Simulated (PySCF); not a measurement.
# C₃H₅NSi: core binding energies at several levels of theory, part 3 of 4

PySCF 2.14.0. Atoms count from 0. Earlier steps stand in the parts before.

### 8 Core-electron binding energies: SCAN, X2C

The job: settings as JSON, then the geometry in Å.

```
{"job": {"kind": "xps", "basis": "pcX-1"}, "charge": 0, "multiplicity": 1}
C      2.215474    -0.971579    -0.088157
C      1.408537    -0.059725    -0.112485
Si     0.100404     1.236143    -0.136811
N     -1.499078     0.552933     0.065513
C     -1.765718    -0.671346     0.214667
H      2.938087    -1.768936    -0.066915
H      0.336117     2.196269     0.975057
H      0.136450     1.947575    -1.442758
H     -1.005420    -1.481487     0.233587
H     -2.814407    -1.001104     0.337094
```

Method: delta-SCF UKS SCAN, pcX-1 on the ionised atom, pcseg-1 elsewhere, spin-free X2C.

The log of the run:

```text
ground state, core basis on atom 0 (C), 109 functions
  cycle   1  E = -461.91184549  |g| = 5.13e-01
  cycle   2  E = -461.77980058  |g| = 8.64e-01
  cycle   3  E = -461.95917436  |g| = 2.69e-01
  cycle   4  E = -461.97770708  |g| = 5.40e-02
  cycle   5  E = -461.97782708  |g| = 5.12e-02
  cycle   6  E = -461.97850968  |g| = 7.13e-03
  cycle   7  E = -461.97852125  |g| = 2.21e-03
  cycle   8  E = -461.97852373  |g| = 9.06e-04
  cycle   9  E = -461.97852343  |g| = 1.57e-04
  E(ground) = -462.01882638 Eh
hole in C 1s of atom 0
  cycle   1  E = -450.72036926  |g| = 1.50e+00
  cycle   2  E = -447.08503611  |g| = 2.57e+00
  cycle   3  E = -450.70234188  |g| = 1.02e+00
  cycle   4  E = -451.04571292  |g| = 7.15e-01
  cycle   5  E = -451.25681279  |g| = 2.75e-01
  cycle   6  E = -451.29277376  |g| = 7.76e-02
  cycle   7  E = -451.29571728  |g| = 3.90e-02
  cycle   8  E = -451.29647176  |g| = 1.98e-02
  cycle   9  E = -451.29682923  |g| = 7.64e-03
  cycle  10  E = -451.29698579  |g| = 5.04e-03
  cycle  11  E = -451.29705656  |g| = 1.93e-03
  cycle  12  E = -451.29706544  |g| = 8.21e-04
  cycle  13  E = -451.29706561  |g| = 3.09e-04
  E(ion) = -451.33611736 Eh   <S^2> = 0.8474   hole on atom = 1.000   binding energy = 290.691 eV
ground state, core basis on atom 1 (C), 109 functions
  cycle   1  E = -461.97638112  |g| = 6.53e-02
  cycle   2  E = -461.96835534  |g| = 1.84e-01
  cycle   3  E = -461.97736502  |g| = 9.67e-03
  cycle   4  E = -461.97738455  |g| = 6.35e-03
  cycle   5  E = -461.97739520  |g| = 2.64e-03
  cycle   6  E = -461.97739397  |g| = 3.52e-04
  E(ground) = -462.01751956 Eh
hole in C 1s of atom 1
  cycle   1  E = -450.73492123  |g| = 1.50e+00
  cycle   2  E = -448.51487524  |g| = 2.24e+00
  cycle   3  E = -450.89546141  |g| = 8.44e-01
  cycle   4  E = -451.10841035  |g| = 6.42e-01
  cycle   5  E = -451.27660399  |g| = 2.34e-01
  cycle   6  E = -451.30224655  |g| = 6.82e-02
  cycle   7  E = -451.30518440  |g| = 2.48e-02
  cycle   8  E = -451.30560752  |g| = 1.69e-02
  cycle   9  E = -451.30601037  |g| = 8.35e-03
  cycle  10  E = -451.30621964  |g| = 5.34e-03
  cycle  11  E = -451.30628208  |g| = 1.96e-03
  cycle  12  E = -451.30628990  |g| = 6.09e-04
  cycle  13  E = -451.30628881  |g| = 2.41e-04
  E(ion) = -451.34502853 Eh   <S^2> = 0.8588   hole on atom = 1.000   binding energy = 290.413 eV
ground state, core basis on atom 2 (Si), 121 functions
  cycle   1  E = -462.07419662  |g| = 1.85e-01
  cycle   2  E = -462.07126503  |g| = 1.16e-01
  cycle   3  E = -462.06462021  |g| = 1.92e-01
  cycle   4  E = -462.07473160  |g| = 1.31e-02
  cycle   5  E = -462.07476910  |g| = 4.27e-03
  cycle   6  E = -462.07477310  |g| = 1.72e-03
  cycle   7  E = -462.07477457  |g| = 3.45e-04
  E(ground) = -462.07240399 Eh
hole in Si 1s of atom 2
  cycle   1  E = -393.12607639  |g| = 4.35e+00
  cycle   2  E = -392.98608741  |g| = 2.20e+00
  cycle   3  E = -393.05437944  |g| = 1.35e+00
  cycle   4  E = -393.91467354  |g| = 6.91e-01
  cycle   5  E = -394.14862435  |g| = 2.34e-01
  cycle   6  E = -394.17623834  |g| = 6.43e-02
  cycle   7  E = -394.17836899  |g| = 2.09e-02
  cycle   8  E = -394.17862467  |g| = 6.57e-03
  cycle   9  E = -394.17865190  |g| = 2.04e-03
  cycle  10  E = -394.17865251  |g| = 1.58e-03
  cycle  11  E = -394.17865434  |g| = 3.56e-04
  E(ion) = -394.18486775 Eh   <S^2> = 0.7523   hole on atom = 1.000   binding energy = 1847.314 eV
hole in Si 2p of atom 2
  cycle   1  E = -457.78316541  |g| = 1.23e+00
  cycle   2  E = -457.40184140  |g| = 1.25e+00
  cycle   3  E = -457.76993889  |g| = 7.56e-01
  cycle   4  E = -458.07697462  |g| = 2.25e-01
  cycle   5  E = -458.09920395  |g| = 8.49e-02
  cycle   6  E = -458.10288491  |g| = 2.62e-02
  cycle   7  E = -458.10318238  |g| = 1.41e-02
  cycle   8  E = -458.10327119  |g| = 3.87e-03
  cycle   9  E = -458.10327658  |g| = 1.47e-03
  cycle  10  E = -458.10327933  |g| = 3.93e-04
  E(ion) = -458.11221796 Eh   <S^2> = 0.7514   hole on atom = 1.003   binding energy = 107.762 eV
  2p3/2 = 107.520 eV   2p1/2 = 108.142 eV
ground state, core basis on atom 3 (N), 109 functions
  cycle   1  E = -461.97708942  |g| = 5.26e-02
  cycle   2  E = -461.97557293  |g| = 9.55e-02
  cycle   3  E = -461.97753262  |g| = 2.40e-02
  cycle   4  E = -461.97766314  |g| = 8.57e-03
  cycle   5  E = -461.97767745  |g| = 5.50e-03
  cycle   6  E = -461.97768442  |g| = 9.78e-04
  cycle   7  E = -461.97768458  |g| = 1.17e-04
  E(ground) = -462.01560811 Eh
hole in N 1s of atom 3
  cycle   1  E = -446.39889261  |g| = 1.86e+00
  cycle   2  E = -443.93558465  |g| = 2.47e+00
  cycle   3  E = -445.19374016  |g| = 1.58e+00
  cycle   4  E = -447.09374054  |g| = 1.81e-01
  cycle   5  E = -447.07327321  |g| = 2.63e-01
  cycle   6  E = -447.10450746  |g| = 9.80e-02
  cycle   7  E = -447.10908674  |g| = 3.88e-02
  cycle   8  E = -447.10987960  |g| = 1.08e-02
  cycle   9  E = -447.10995005  |g| = 2.67e-03
  cycle  10  E = -447.10995955  |g| = 1.16e-03
  cycle  11  E = -447.10996241  |g| = 3.81e-04
  E(ion) = -447.14714854 Eh   <S^2> = 0.7816   hole on atom = 1.000   binding energy = 404.591 eV
ground state, core basis on atom 4 (C), 109 functions
  cycle   1  E = -461.97542965  |g| = 5.70e-02
  cycle   2  E = -461.97174073  |g| = 1.36e-01
  cycle   3  E = -461.97611242  |g| = 9.40e-03
  cycle   4  E = -461.97612091  |g| = 8.33e-03
  cycle   5  E = -461.97613633  |g| = 4.18e-03
  cycle   6  E = -461.97613902  |g| = 3.63e-04
  E(ground) = -462.01555517 Eh
hole in C 1s of atom 4
  cycle   1  E = -450.67111554  |g| = 1.49e+00
  cycle   2  E = -448.45718950  |g| = 2.24e+00
  cycle   3  E = -449.43088199  |g| = 1.59e+00
  cycle   4  E = -451.14549232  |g| = 4.47e-01
  cycle   5  E = -451.15962979  |g| = 4.07e-01
  cycle   6  E = -451.23091729  |g| = 1.16e-01
  cycle   7  E = -451.23696807  |g| = 5.45e-02
  cycle   8  E = -451.23854447  |g| = 1.46e-02
  cycle   9  E = -451.23876764  |g| = 7.24e-03
  cycle  10  E = -451.23889664  |g| = 5.41e-03
  cycle  11  E = -451.23897597  |g| = 3.13e-03
  cycle  12  E = -451.23902633  |g| = 1.43e-03
  cycle  13  E = -451.23902945  |g| = 7.14e-04
  cycle  14  E = -451.23903156  |g| = 2.85e-04
  E(ion) = -451.27695646 Eh   <S^2> = 0.8363   hole on atom = 1.000   binding energy = 292.212 eV
```

Run time: 22 s. Hardware: 1 thread of Arm Neoverse V2, shared host; peak memory 0.51 GiB.

The holes in one table. −ε is the ground-state orbital energy:

| hole | stands for | environment | ΔSCF (eV; 2p as the shell's mean) | −ε (eV) | ⟨S²⟩ |
| --- | --- | --- | --- | --- | --- |
| C1s on C0 | C0 | terminal alkyne carbon | 290.69 | 274.0 | 0.847 |
| C1s on C1 | C1 | alkyne carbon | 290.41 (doubtful) | 273.5 | 0.859 |
| Si1s on Si2 | Si2 | silicon bonded to C, N, 2 H | 1847.31 | 1794.0 | 0.752 |
| Si2p on Si2 | Si2 | silicon bonded to C, N, 2 H | 107.73 | 96.8 | 0.751 |
| N1s on N3 | N3 | imine nitrogen | 404.59 | 385.7 | 0.782 |
| C1s on C4 | C4 | C=N carbon | 292.21 | 275.2 | 0.836 |

Doubtful: the ion did not converge, its hole moved, or its ⟨S²⟩ is well above 0.75. Rows just under that mark are hardly safer.

With the spin-orbit splitting: Si2 2p3/2 107.52, 2p1/2 108.14 eV. The table gives each 2p level as the mean over the whole 2p shell (two parts 2p3/2, one part 2p1/2), which differs a little from the single hole in the log.

### 9 Core-electron binding energies: SCAN, X2C

Same as in step 8 but for these lines:

```diff
@@ -1,2 +1,2 @@
-{"job": {"kind": "xps", "basis": "pcX-1"}, "charge": 0, "multiplicity": 1}
+{"job": {"kind": "xps", "basis": "def2-TZVP"}, "charge": 0, "multiplicity": 1}
 C      2.215474    -0.971579    -0.088157
```

Method: delta-SCF UKS SCAN, def2-TZVP on the ionised atom, pcseg-1 elsewhere, spin-free X2C.

The log of the run:

```text
ground state, core basis on atom 0 (C), 116 functions
  cycle   1  E = -461.92689432  |g| = 5.23e-01
  cycle   2  E = -461.78932500  |g| = 8.79e-01
  cycle   3  E = -461.97811352  |g| = 2.68e-01
  cycle   4  E = -461.99644375  |g| = 5.49e-02
  cycle   5  E = -461.99660966  |g| = 5.05e-02
  cycle   6  E = -461.99727967  |g| = 7.25e-03
  cycle   7  E = -461.99729317  |g| = 1.69e-03
  cycle   8  E = -461.99729296  |g| = 7.01e-04
  cycle   9  E = -461.99729337  |g| = 1.87e-04
  E(ground) = -462.03814400 Eh
hole in C 1s of atom 0
  cycle   1  E = -450.73849289  |g| = 1.46e+00
  cycle   2  E = -447.02038885  |g| = 2.44e+00
  cycle   3  E = -450.01778107  |g| = 1.31e+00
  cycle   4  E = -451.24742647  |g| = 3.16e-01
  cycle   5  E = -451.25279246  |g| = 3.03e-01
  cycle   6  E = -451.29896892  |g| = 6.28e-02
  cycle   7  E = -451.30102421  |g| = 2.58e-02
  cycle   8  E = -451.30148277  |g| = 1.52e-02
  cycle   9  E = -451.30164671  |g| = 7.96e-03
  cycle  10  E = -451.30173788  |g| = 5.10e-03
  cycle  11  E = -451.30181438  |g| = 2.13e-03
  cycle  12  E = -451.30182676  |g| = 1.00e-03
  cycle  13  E = -451.30182877  |g| = 3.57e-04
  E(ion) = -451.34110837 Eh   <S^2> = 0.8433   hole on atom = 1.000   binding energy = 291.081 eV
ground state, core basis on atom 1 (C), 116 functions
  cycle   1  E = -461.99829956  |g| = 3.66e-02
  cycle   2  E = -461.99577859  |g| = 1.03e-01
  cycle   3  E = -461.99862315  |g| = 6.90e-03
  cycle   4  E = -461.99863792  |g| = 2.22e-03
  cycle   5  E = -461.99863964  |g| = 1.63e-03
  cycle   6  E = -461.99864054  |g| = 3.15e-04
  E(ground) = -462.03928966 Eh
hole in C 1s of atom 1
  cycle   1  E = -450.75499315  |g| = 1.47e+00
  cycle   2  E = -448.48267481  |g| = 2.13e+00
  cycle   3  E = -450.84942528  |g| = 8.89e-01
  cycle   4  E = -451.13311390  |g| = 6.08e-01
  cycle   5  E = -451.27733241  |g| = 2.53e-01
  cycle   6  E = -451.30830156  |g| = 7.12e-02
  cycle   7  E = -451.31152999  |g| = 2.68e-02
  cycle   8  E = -451.31199039  |g| = 1.59e-02
  cycle   9  E = -451.31239324  |g| = 8.87e-03
  cycle  10  E = -451.31265432  |g| = 5.39e-03
  cycle  11  E = -451.31273106  |g| = 2.29e-03
  cycle  12  E = -451.31274178  |g| = 8.64e-04
  cycle  13  E = -451.31274271  |g| = 3.63e-04
  E(ion) = -451.35168501 Eh   <S^2> = 0.8548   hole on atom = 1.000   binding energy = 290.825 eV
ground state, core basis on atom 2 (Si), 118 functions
  cycle   1  E = -462.02488818  |g| = 5.57e-02
  cycle   2  E = -462.02237740  |g| = 1.07e-01
  cycle   3  E = -462.02504706  |g| = 3.79e-02
  cycle   4  E = -462.02541895  |g| = 2.79e-03
  cycle   5  E = -462.02542153  |g| = 1.23e-03
  cycle   6  E = -462.02542032  |g| = 5.34e-04
  cycle   7  E = -462.02542043  |g| = 2.99e-04
  E(ground) = -462.02395505 Eh
hole in Si 1s of atom 2
  cycle   1  E = -393.05885289  |g| = 2.95e+00
  cycle   2  E = -392.72268312  |g| = 1.90e+00
  cycle   3  E = -392.96567724  |g| = 1.27e+00
  cycle   4  E = -393.84099402  |g| = 5.36e-01
  cycle   5  E = -393.96963951  |g| = 2.06e-01
  cycle   6  E = -393.99149557  |g| = 5.31e-02
  cycle   7  E = -393.99310325  |g| = 1.41e-02
  cycle   8  E = -393.99320446  |g| = 6.23e-03
  cycle   9  E = -393.99322074  |g| = 3.84e-03
  cycle  10  E = -393.99322707  |g| = 1.14e-03
  cycle  11  E = -393.99322759  |g| = 3.20e-04
  E(ion) = -393.99990596 Eh   <S^2> = 0.7520   hole on atom = 1.000   binding energy = 1851.029 eV
hole in Si 2p of atom 2
  cycle   1  E = -457.73466505  |g| = 1.19e+00
  cycle   2  E = -457.24245814  |g| = 1.27e+00
  cycle   3  E = -457.67715316  |g| = 7.97e-01
  cycle   4  E = -458.01953436  |g| = 2.51e-01
  cycle   5  E = -458.04772966  |g| = 9.00e-02
  cycle   6  E = -458.05182483  |g| = 2.90e-02
  cycle   7  E = -458.05220028  |g| = 1.49e-02
  cycle   8  E = -458.05230379  |g| = 3.67e-03
  cycle   9  E = -458.05230879  |g| = 1.52e-03
  cycle  10  E = -458.05230996  |g| = 4.36e-04
  E(ion) = -458.06321729 Eh   <S^2> = 0.7513   hole on atom = 1.003   binding energy = 107.777 eV
  2p3/2 = 107.541 eV   2p1/2 = 108.153 eV
ground state, core basis on atom 3 (N), 116 functions
  cycle   1  E = -462.00909230  |g| = 2.37e-02
  cycle   2  E = -462.00898128  |g| = 3.09e-02
  cycle   3  E = -462.00915707  |g| = 1.51e-02
  cycle   4  E = -462.00920920  |g| = 2.92e-03
  cycle   5  E = -462.00921097  |g| = 2.47e-03
  cycle   6  E = -462.00921280  |g| = 2.76e-04
  E(ground) = -462.04766138 Eh
hole in N 1s of atom 3
  cycle   1  E = -446.42576915  |g| = 1.80e+00
  cycle   2  E = -444.00158038  |g| = 2.30e+00
  cycle   3  E = -444.56548658  |g| = 1.68e+00
  cycle   4  E = -447.10310863  |g| = 1.85e-01
  cycle   5  E = -447.08800522  |g| = 2.51e-01
  cycle   6  E = -447.11577907  |g| = 9.90e-02
  cycle   7  E = -447.12046118  |g| = 3.87e-02
  cycle   8  E = -447.12129374  |g| = 1.17e-02
  cycle   9  E = -447.12137465  |g| = 2.94e-03
  cycle  10  E = -447.12138647  |g| = 1.36e-03
  cycle  11  E = -447.12138975  |g| = 5.38e-04
  cycle  12  E = -447.12139076  |g| = 2.07e-04
  E(ion) = -447.15890982 Eh   <S^2> = 0.7812   hole on atom = 1.000   binding energy = 405.144 eV
ground state, core basis on atom 4 (C), 116 functions
  cycle   1  E = -461.99722678  |g| = 1.55e-02
  cycle   2  E = -461.99714527  |g| = 2.28e-02
  cycle   3  E = -461.99725556  |g| = 9.69e-03
  cycle   4  E = -461.99727615  |g| = 4.21e-03
  cycle   5  E = -461.99728107  |g| = 1.38e-03
  cycle   6  E = -461.99728160  |g| = 4.53e-04
  E(ground) = -462.03710852 Eh
hole in C 1s of atom 4
  cycle   1  E = -450.69149751  |g| = 1.46e+00
  cycle   2  E = -448.49680093  |g| = 2.10e+00
  cycle   3  E = -449.18541037  |g| = 1.64e+00
  cycle   4  E = -451.13482100  |g| = 4.75e-01
  cycle   5  E = -451.16383054  |g| = 4.12e-01
  cycle   6  E = -451.23919563  |g| = 1.08e-01
  cycle   7  E = -451.24343106  |g| = 6.58e-02
  cycle   8  E = -451.24569323  |g| = 1.76e-02
  cycle   9  E = -451.24597661  |g| = 7.63e-03
  cycle  10  E = -451.24611635  |g| = 6.06e-03
  cycle  11  E = -451.24621377  |g| = 3.90e-03
  cycle  12  E = -451.24627902  |g| = 1.48e-03
  cycle  13  E = -451.24628438  |g| = 6.34e-04
  cycle  14  E = -451.24628357  |g| = 2.79e-04
  E(ion) = -451.28422364 Eh   <S^2> = 0.8338   hole on atom = 1.000   binding energy = 292.601 eV
```

It took 25 s on 1 thread of Arm Neoverse V2, shared host; peak memory 0.51 GiB.

The holes in one table. −ε is the ground-state orbital energy:

| hole | stands for | environment | ΔSCF (eV; 2p as the shell's mean) | −ε (eV) | ⟨S²⟩ |
| --- | --- | --- | --- | --- | --- |
| C1s on C0 | C0 | terminal alkyne carbon | 291.08 | 274.0 | 0.843 |
| C1s on C1 | C1 | alkyne carbon | 290.82 (doubtful) | 273.6 | 0.855 |
| Si1s on Si2 | Si2 | silicon bonded to C, N, 2 H | 1851.03 | 1794.9 | 0.752 |
| Si2p on Si2 | Si2 | silicon bonded to C, N, 2 H | 107.75 | 96.8 | 0.751 |
| N1s on N3 | N3 | imine nitrogen | 405.14 | 385.8 | 0.781 |
| C1s on C4 | C4 | C=N carbon | 292.60 | 275.3 | 0.834 |

Doubtful: the ion did not converge, its hole moved, or its ⟨S²⟩ is well above 0.75. Rows just under that mark are hardly safer.

With the spin-orbit splitting: Si2 2p3/2 107.54, 2p1/2 108.15 eV. The table gives each 2p level as the mean over the whole 2p shell (two parts 2p3/2, one part 2p1/2), which differs a little from the single hole in the log.

(Continued in part 4 of 4.)
